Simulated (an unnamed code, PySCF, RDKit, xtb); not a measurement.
# Solving BSiPH4F+, step by step, part 2 of 2

Task: start from the formula BSiPH4F+ (charge +1), draw up candidate structures, narrow them down in stages, and characterise the one that lies lowest at 298.15 K.

xtb, the unnamed code and PySCF; isolated molecules.

## Step 11: c986a at CCSD(T)/def2-TZVP

Input file input.yaml:

```yaml
crystal:
  periodic: [false, false, false]
  atoms:
    - symbol: B
      position_ang: [-1.420571, 2.193324, -0.869553]
    - symbol: F
      position_ang: [-0.687756, -1.865484, 0.754009]
    - symbol: P
      position_ang: [-0.042101, 0.875474, -0.842496]
    - symbol: Si
      position_ang: [-1.212179, -0.834771, -0.316315]
    - symbol: H
      position_ang: [-1.145285, 3.263424, -0.455267]
    - symbol: H
      position_ang: [-2.450123, 1.900041, -1.372264]
    - symbol: H
      position_ang: [0.818000, 1.033825, 0.266359]
    - symbol: H
      position_ang: [-2.445104, -1.252955, -0.995629]
basis:
  gaussian: {orbitals: def2-TZVP}
total_charge: 1
correlation: {method: ccsd_t, frozen_orbitals: {H: 0, P: 5, Si: 5, F: 1, B: 1}}
```

Run with:

```
$ dft run input.yaml --threads 2 --pin off --max-ram 4350MiB --events-out events.jsonl --progress --plain --runs-dir runs
```

The log of the run, shortened:

```text
Warning: RAYON_NUM_THREADS=2 ignored (pool sized by the plan → 2); use --threads N
Functional definition: HF
  name "HF"
[...]
1039 factors; integrals over basis functions are off by at most 1.0e-3 eV
[...]
mean field -20570.75087782 eV, -755.9611514042 hartree, gradient 3.1e-6 eV, S^2 0.000000; 0 other end points of the search recorded, 0 dependent functions left out
12 core orbitals not correlated: weight in the atoms' cores, before any rotation towards them, 1.000 or more for the frozen orbitals, at most 0.000 for the correlated occupied ones
reference -20570.75087782 eV, -755.9611514042 hartree; 11, 11 occupied and 137, 137 virtual orbitals, 1039 factors
second order -15.82028600 eV of doubles, -0.00000000 eV of singles
cycle   1  -16.44312230 eV  change   -6.2e-1 eV  update   1.0e-1
[...]
cycle  10  -17.00397888 eV  change   -1.2e-5 eV  update   2.4e-5
perturbative correction -0.65115496 eV, -0.0239295034 hartree
Total energy: -20588.40601166 eV, -756.6099656058 hartree
```

Run time: 9 s. Hardware: 2 threads of Intel Xeon 6975P-C (Granite Rapids), shared host; peak memory 1.2 GiB.

## Step 12: Putting it together

Energies in kcal/mol from c744a; G adds the thermal terms to the CCSD(T)/def2-TZVP energy. The columns left of the relaxed level are at the tight-binding geometries.

```csv
label,SMILES,spin,GFN2-xTB,HF/STO-3G,r2SCAN-D4/def2-SVP,B3LYP-D3(BJ)/6-311G**,HF/def2-TZVP,MP2/def2-TZVP,CCSD(T)/def2-TZVP,G,share at equilibrium,T1
c744a,FB[PH+]=[SiH2],singlet,0.0,0.0,0.0,0.0,0.0,0.0,0.0,0.0,98.8 %,0.018
c986a,B/[PH+]=[SiH]/F,singlet,-5.4,30.8,9.8,7.5,2.5,0.7,2.2,2.6,1.2 %,0.016
c891a,FB[SiH]=[PH2+],singlet,8.6,0.3,6.7,9.3,10.5,12.7,10.8,9.8,< 0.1 %,0.020
```

Lowest found: c744a, `FB[PH+]=[SiH2]`, a singlet of point group C1. Bond lengths: B1–F2 1.298 Å, B1–P3 1.960 Å, P3–Si4 2.121 Å, B1–H5 1.182 Å, P3–H6 1.410 Å, Si4–H7 1.471 Å, Si4–H8 1.472 Å. Angles: F2–B1–P3 115.9°, B1–P3–Si4 110.2°, F2–B1–H5 125.2°, P3–B1–H5 118.8°, B1–P3–H6 113.3°, Si4–P3–H6 106.4°, P3–Si4–H7 118.3°, P3–Si4–H8 120.4°, H7–Si4–H8 120.2°.

```xyz
8

B     3.0350    0.5177    0.3161
F     4.3165    0.5051    0.1123
P     1.9354   -0.2860   -1.0935
Si    0.3132   -1.3517   -0.2377
H     2.4982    1.0062    1.2496
H     2.6406   -1.2088   -1.8933
H    -0.3993   -0.7447    0.8975
H    -0.2506   -2.5256   -0.9231
```

## Step 13: Density, orbitals and dipole (PBE0/def2-TZVPD)

Input file input.yaml:

```yaml
crystal:
  periodic: [false, false, false]
  atoms:
    - {symbol: B, position_ang: [3.035029, 0.517729, 0.316121]}
    - {symbol: F, position_ang: [4.316462, 0.505119, 0.112320]}
    - {symbol: P, position_ang: [1.935369, -0.286033, -1.093490]}
    - {symbol: Si, position_ang: [0.313243, -1.351718, -0.237656]}
    - {symbol: H, position_ang: [2.498215, 1.006179, 1.249639]}
    - {symbol: H, position_ang: [2.640606, -1.208791, -1.893273]}
    - {symbol: H, position_ang: [-0.399279, -0.744679, 0.897460]}
    - {symbol: H, position_ang: [-0.250615, -2.525620, -0.923061]}
basis:
  gaussian:
    orbitals: def2-TZVPD
hamiltonian:
  xc: {name: PBE0}
total_charge: 1
output: {forces: true, orbitals: {seedname: orbitals}}
```

Run with:

```
$ dft run input.yaml --threads 2 --pin off --max-ram 4350MiB --events-out events.jsonl --progress --plain --runs-dir runs
```

The log of the run, shortened:

```text
Warning: RAYON_NUM_THREADS=2 ignored (pool sized by the plan → 2); use --threads N
Functional definition: PBE0
  name "PBE0"
[...]
1154 factors; their error is unknown
[...]
mean field -20609.04604886 eV, -757.3684729824 hartree, gradient 6.8e-5 eV, S^2 0.000000; 0 other end points of the search recorded, 0 dependent functions left out
[...]
reference -20609.04608660 eV, -757.3684743694 hartree; 23, 23 occupied and 176, 176 virtual orbitals, 1154 factors
[...]
Atom 3 at     0.313243    -1.351718    -0.237656 Å, force     0.227520     0.154503    -0.128395 eV/Å
Atom 4 at     2.498215     1.006179     1.249639 Å, force    -0.050562     0.083731     0.127172 eV/Å
Atom 5 at     2.640606    -1.208791    -1.893273 Å, force    -0.034434    -0.016291     0.000699 eV/Å
Atom 6 at    -0.399279    -0.744679     0.897460 Å, force    -0.022175    -0.002750     0.041963 eV/Å
Atom 7 at    -0.250615    -2.525620    -0.923061 Å, force    -0.016049    -0.042991     0.002150 eV/Å
Dipole moment:    -0.869681    -0.482248     0.023862 e Å
```

Run time: 2.9 s. Hardware: 2 threads of Intel Xeon 6975P-C (Granite Rapids), shared host.

## Step 14: Frequencies after a tight-binding relaxation (GFN2-xTB)

Input file start.xyz:

```xyz
8
c744a
B      3.035029     0.517729     0.316121
F      4.316462     0.505119     0.112320
P      1.935369    -0.286033    -1.093490
Si     0.313243    -1.351718    -0.237656
H      2.498215     1.006179     1.249639
H      2.640606    -1.208791    -1.893273
H     -0.399279    -0.744679     0.897460
H     -0.250615    -2.525620    -0.923061
```

Run with:

```
$ xtb start.xyz --gfn 2 --ohess tight --chrg 1
```

The log of the run, shortened:

```text
[...]
         ::                     SUMMARY                     ::
         :::::::::::::::::::::::::::::::::::::::::::::::::::::
         :: total energy             -11.848305720567 Eh    ::
         :: gradient norm              0.000570663189 Eh/a0 ::
         :: HOMO-LUMO gap              2.395738281383 eV    ::
         ::.................................................::
         :: SCC energy               -11.925636912173 Eh    ::
         :: -> isotropic ES            0.135991563913 Eh    ::
         :: -> anisotropic ES         -0.014342745301 Eh    ::
         :: -> anisotropic XC         -0.010685937399 Eh    ::
         :: -> dispersion             -0.004109212495 Eh    ::
         :: repulsion energy           0.077331191606 Eh    ::
         :: add. restraining           0.000000000000 Eh    ::
         :: total charge               1.000000000000 e     ::
         :::::::::::::::::::::::::::::::::::::::::::::::::::::
[...]
          | TOTAL ENERGY              -11.848305720566 Eh   |
          | TOTAL ENTHALPY            -11.802229267978 Eh   |
          | TOTAL FREE ENERGY         -11.839631711073 Eh   |
          | GRADIENT NORM               0.000570659029 Eh/α |
[...]
```

## Step 15: Electronic excitations (TD-B3LYP/def2-SVPD)

An in-house driver calls PySCF's response routines at TD-B3LYP/def2-SVPD; it has no typed input.

The log of the run:

```text
coarse grid: 7904 points
cycle   1  E = -757.2943401736  dE =  4.745e-01  |g| = 4.633e-01  |ddm| = 3.115e+00
cycle   2  E = -757.1808418099  dE =  1.135e-01  |g| = 8.957e-01  |ddm| = 1.324e+00
cycle   3  E = -757.3486993786  dE = -1.679e-01  |g| = 5.832e-02  |ddm| = 8.229e-01
cycle   4  E = -757.3495569457  dE = -8.576e-04  |g| = 1.535e-02  |ddm| = 1.406e-01
cycle   5  E = -757.3496298888  dE = -7.294e-05  |g| = 5.906e-03  |ddm| = 3.513e-02
cycle   6  E = -757.3496407568  dE = -1.087e-05  |g| = 1.885e-03  |ddm| = 1.181e-02
cycle   7  E = -757.3496421405  dE = -1.384e-06  |g| = 4.879e-04  |ddm| = 3.472e-03
final grid: 68152 points
cycle   8  E = -757.4397768474  dE = -2.415e-05  |g| = 1.017e-03  |ddm| = 2.895e-02
cycle   9  E = -757.4397765361  dE =  3.113e-07  |g| = 1.256e-03  |ddm| = 3.604e-03
cycle  10  E = -757.4397771704  dE = -6.342e-07  |g| = 2.916e-04  |ddm| = 2.354e-03
cycle  11  E = -757.4397772038  dE = -3.346e-08  |g| = 3.054e-05  |ddm| = 4.641e-04
cycle  12  E = -757.4397772041  dE = -2.976e-10  |g| = 1.521e-05  |ddm| = 7.905e-05
converged SCF energy = -757.4397772041

Static polarisability (au): isotropic 65.165, principal 46.705 59.635 89.155

Singlet excitations
state   eV       nm        f      main configurations
  1   4.2507    291.7   0.16438   H->L 0.92
  2   4.6362    267.4   0.01197   H-1->L 0.93
  3   5.7550    215.4   0.02288   H->L+1 0.83
  4   5.8707    211.2   0.00430   H-2->L 0.96
  5   6.2652    197.9   0.00052   H-3->L 0.79, H->L+2 0.15
  6   6.3521    195.2   0.00840   H->L+2 0.62, H-3->L 0.18, H-1->L+1 0.13
  7   6.6083    187.6   0.04946   H-1->L+1 0.43, H->L+3 0.42
  8   6.6859    185.4   0.05464   H->L+3 0.50, H-1->L+1 0.26, H->L+2 0.15

Triplet excitations (Tamm-Dancoff, eV): 2.5701 4.2608 5.0257
```

The roots found:

```csv
excited state,energy (eV),strength
1,4.251,0.1644
2,4.636,0.0120
3,5.755,0.0229
4,5.871,0.0043
5,6.265,0.0005
6,6.352,0.0084
7,6.608,0.0495
8,6.686,0.0546
```

## Step 16: NMR shieldings (GIAO PBE0/pcSseg-1)

An in-house driver calls PySCF's response routines at GIAO PBE0/pcSseg-1; it has no typed input.

The log of the run:

```text
coarse grid: 7904 points
cycle   1  E = -757.1744068964  dE =  4.967e-01  |g| = 4.742e-01  |ddm| = 2.499e+00
cycle   2  E = -757.0975491516  dE =  7.686e-02  |g| = 8.258e-01  |ddm| = 1.078e+00
cycle   3  E = -757.2278871594  dE = -1.303e-01  |g| = 5.945e-02  |ddm| = 6.723e-01
cycle   4  E = -757.2285846004  dE = -6.974e-04  |g| = 1.480e-02  |ddm| = 8.819e-02
cycle   5  E = -757.2286333050  dE = -4.870e-05  |g| = 4.093e-03  |ddm| = 2.061e-02
cycle   6  E = -757.2286379011  dE = -4.596e-06  |g| = 1.369e-03  |ddm| = 6.095e-03
final grid: 68152 points
cycle   7  E = -757.2564394104  dE = -3.127e-05  |g| = 4.987e-03  |ddm| = 1.778e-02
cycle   8  E = -757.2564330599  dE =  6.350e-06  |g| = 6.547e-03  |ddm| = 1.313e-02
cycle   9  E = -757.2564464110  dE = -1.335e-05  |g| = 7.777e-04  |ddm| = 8.425e-03
cycle  10  E = -757.2564466318  dE = -2.209e-07  |g| = 1.610e-04  |ddm| = 1.116e-03
cycle  11  E = -757.2564466402  dE = -8.405e-09  |g| = 2.642e-05  |ddm| = 2.254e-04
cycle  12  E = -757.2564466404  dE = -2.246e-10  |g| = 7.353e-06  |ddm| = 4.287e-05
converged SCF energy = -757.2564466404

GIAO shielding tensors (ppm)
atom      isotropic    diamagn.    paramagn.     s11        s22        s33       span
  0 B       50.426     194.891    -144.464     11.350     52.702     87.226     75.876
  1 F      137.346     457.498    -320.151    -49.070     -7.869    468.979    518.050
  2 P      307.073     970.525    -663.452     34.704    387.259    499.256    464.552
  3 Si      56.261     880.145    -823.884   -291.511     74.510    385.784    677.295
  4 H       24.909      27.922      -3.013     22.899     23.534     28.295      5.397
  5 H       24.745      27.352      -2.607     21.419     22.870     29.947      8.529
  6 H       23.247      28.170      -4.923     20.444     22.355     26.943      6.500
  7 H       23.140      26.800      -3.660     20.331     22.013     27.075      6.744
```

Isotropic shieldings, averaged over atoms that the bond graph makes equivalent (absolute, not shifts):

```csv
atoms,shielding (ppm)
B1,50.4
F2,137.3
P3,307.1
Si4,56.3
H5,24.91
H6,24.75
"H7, H8",23.19
```

## Step 17: One electron fewer at the same geometry (PBE0/def2-TZVPD)

input.yaml: that of step 13 with these lines changed.

```diff
@@ -1 +1,4 @@
+basis:
+  gaussian:
+    orbitals: def2-TZVPD
 crystal:
@@ -11,8 +14,7 @@
     - {symbol: H, position_ang: [-0.250615, -2.525620, -0.923061]}
-basis:
-  gaussian:
-    orbitals: def2-TZVPD
+total_charge: 2
+magnetization:
+  spin_polarized: true
+  initial_magnetization: 1
 hamiltonian:
   xc: {name: PBE0}
-total_charge: 1
-output: {forces: true, orbitals: {seedname: orbitals}}
```

Run with:

```
$ dft run input.yaml --threads 2 --pin off --max-ram 4350MiB --events-out events.jsonl --progress --plain --runs-dir runs
```

The log of the run, shortened:

```text
Warning: RAYON_NUM_THREADS=2 ignored (pool sized by the plan → 2); use --threads N
[... 2 set-up lines as earlier in the session ...]
[...]
1154 factors; their error is unknown
[...]
mean field -20593.65312327 eV, -756.8027934006 hartree, gradient 5.6e-5 eV, S^2 0.757280; 2 other end points of the search recorded, 0 dependent functions left out
reference -20593.65315893 eV, -756.8027947112 hartree; 23, 22 occupied and 176, 177 virtual orbitals, 1154 factors
Total energy: -20593.65315893 eV, -756.8027947112 hartree
```

Run time: 4.8 s. Hardware: 2 threads of Intel Xeon 6975P-C (Granite Rapids), shared host.

Difference from the parent: 15.39 eV.

## Step 18: One electron more at the same geometry (PBE0/def2-TZVPD)

input.yaml: that of step 17 with these lines changed.

```diff
@@ -1,4 +1 @@
-basis:
-  gaussian:
-    orbitals: def2-TZVPD
 crystal:
@@ -14,3 +11,5 @@
     - {symbol: H, position_ang: [-0.250615, -2.525620, -0.923061]}
-total_charge: 2
+basis:
+  gaussian:
+    orbitals: def2-TZVPD
 magnetization:
@@ -19,2 +18,4 @@
 hamiltonian:
-  xc: {name: PBE0}
+  xc: pbe0
+scf:
+  lower_state_search: off
```

Run with:

```
$ dft run input.yaml --threads 2 --pin off --max-ram 4350MiB --events-out events.jsonl --progress --plain --runs-dir runs
```

The log of the run, shortened:

```text
Warning: RAYON_NUM_THREADS=2 ignored (pool sized by the plan → 2); use --threads N
[... 2 set-up lines as earlier in the session ...]
[...]
1154 factors; their error is unknown
[...]
mean field -20615.81214254 eV, -757.6171223390 hartree, gradient 6.3e-6 eV, S^2 0.757685; 0 other end points of the search recorded, 0 dependent functions left out
reference -20615.81218718 eV, -757.6171239795 hartree; 24, 23 occupied and 175, 176 virtual orbitals, 1154 factors
Total energy: -20615.81218718 eV, -757.6171239795 hartree
Checks for a lower state left out: stability, starts, cluster_reference, orbital_swaps, neighbouring_geometries, increment
```

Wall time 2.7 s (2 threads of Intel Xeon 6975P-C (Granite Rapids), shared host).

Parent less the species with the added electron: 6.77 eV.

## Step 19: The triplet at the same geometry (PBE0/def2-TZVPD)

input.yaml: that of step 18 with these lines changed.

```diff
@@ -14,8 +14,7 @@
     orbitals: def2-TZVPD
+total_charge: 1
 magnetization:
   spin_polarized: true
-  initial_magnetization: 1
+  initial_magnetization: 2
 hamiltonian:
-  xc: pbe0
-scf:
-  lower_state_search: off
+  xc: {name: PBE0}
```

Run with:

```
$ dft run input.yaml --threads 2 --pin off --max-ram 4350MiB --events-out events.jsonl --progress --plain --runs-dir runs
```

The log of the run, shortened:

```text
Warning: RAYON_NUM_THREADS=2 ignored (pool sized by the plan → 2); use --threads N
[... 2 set-up lines as earlier in the session ...]
[...]
1154 factors; their error is unknown
[...]
mean field -20606.44654112 eV, -757.2729428351 hartree, gradient 4.0e-5 eV, S^2 2.012795; 0 other end points of the search recorded, 0 dependent functions left out
reference -20606.44658101 eV, -757.2729443010 hartree; 24, 22 occupied and 175, 177 virtual orbitals, 1154 factors
Total energy: -20606.44658101 eV, -757.2729443010 hartree
```

Wall time 4.2 s (2 threads of Intel Xeon 6975P-C (Granite Rapids), shared host).

It lies 2.60 eV above the singlet.

## Step 20: Stability of the closed-shell solution (PBE0/def2-SVP)

Input file input.py:

```python
from pyscf import gto, dft

mol = gto.M(
    atom='''
B      3.035029     0.517729     0.316121
F      4.316462     0.505119     0.112320
P      1.935369    -0.286033    -1.093490
Si     0.313243    -1.351718    -0.237656
H      2.498215     1.006179     1.249639
H      2.640606    -1.208791    -1.893273
H     -0.399279    -0.744679     0.897460
H     -0.250615    -2.525620    -0.923061
''',
    charge=1,
    basis='def2-svp',
    verbose=3,
    spin=0,
    max_memory=3100,
)

mf = dft.RKS(mol, xc='pbe0')
mf = mf.density_fit(auxbasis='def2-universal-jkfit')
mf.max_cycle = 100
mf.grids.level = 3
mf.kernel()
if not mf.converged:
    mf = mf.newton().run(mf.mo_coeff, mf.mo_occ)

e_tot = mf.e_tot
print('Final energy', e_tot)
mo_i, mo_e, stable_i, stable_e = mf.stability(internal=True, external=True, return_status=True)
print('stable: internal', stable_i, 'external', stable_e)
```

Run with:

```
$ OMP_NUM_THREADS=2 python input.py
```

The log of the run:

```text
converged SCF energy = -756.999735022596
Final energy -756.9997350225963
<class 'pyscf.df.df_jk.DFRKS'> wavefunction is stable in the internal stability analysis
<class 'pyscf.df.df_jk.DFRKS'> wavefunction is stable in the real -> complex stability analysis
<class 'pyscf.df.df_jk.DFRKS'> wavefunction is stable in the RHF/RKS -> UHF/UKS stability analysis
stable: internal True external True
```

## Step 21: Summary of results

What follows sums up all 2 parts.

| quantity | value |
| --- | --- |
| lowest structure found | FB[PH+]=[SiH2], singlet, C1 |
| next finalist | B/[PH+]=[SiH]/F, singlet, 2.6 kcal/mol higher in G |
| share at equilibrium, among the finalists | 98.8 % |
| funnel | 124 starts, 76 minima at GFN2-xTB, 20 screening runs, 2 rescued, 6 relaxed, 3 ranked |
| harmonic wavenumbers, lowest and highest (B3LYP-D3(BJ)/6-311G**) | 61 and 2715 cm⁻¹ |
| rotational constants, same geometry | 0.458, 0.06345, 0.05823 cm⁻¹ |
| HOMO energy (PBE0/def2-TZVPD) | -13.38 eV |
| LUMO energy (PBE0/def2-TZVPD) | -8.58 eV |
| HOMO–LUMO gap (PBE0/def2-TZVPD) | 4.80 eV |
| lowest excitation (TD-B3LYP/def2-SVPD) | 4.25 eV (f = 0.164) |
| lowest triplet excitation, same level, Tamm-Dancoff | 2.57 eV |
| vertical ionisation energy | 15.39 eV |
| vertical recombination energy (electron added) | 6.77 eV |
| vertical triplet less singlet | +2.60 eV |

What this shows: The search ends on `FB[PH+]=[SiH2]`. The margin, 2.6 kcal/mol, is modest. r2SCAN-D4/def2-SVP, B3LYP-D3(BJ)/6-311G**, HF/def2-TZVP and MP2/def2-TZVP already put its bonding pattern lowest among the structures in one piece; GFN2-xTB favours the singlet F[SiH+]BP (c485a, not a finalist); HF/STO-3G favours the singlet FB[P@H2+][SiH] (c625a, not a finalist). A large T1 diagnostic among the finalists warns that one reference determinant may not suffice. It concerns: the finalist FB[SiH]=[PH2+] (singlet). 13 minima inside the window were never screened. Lowest found is not proven lowest: the search is finite, and each finalist counts with one conformer. Patterns outside the rules of the enumeration were met only by chance.
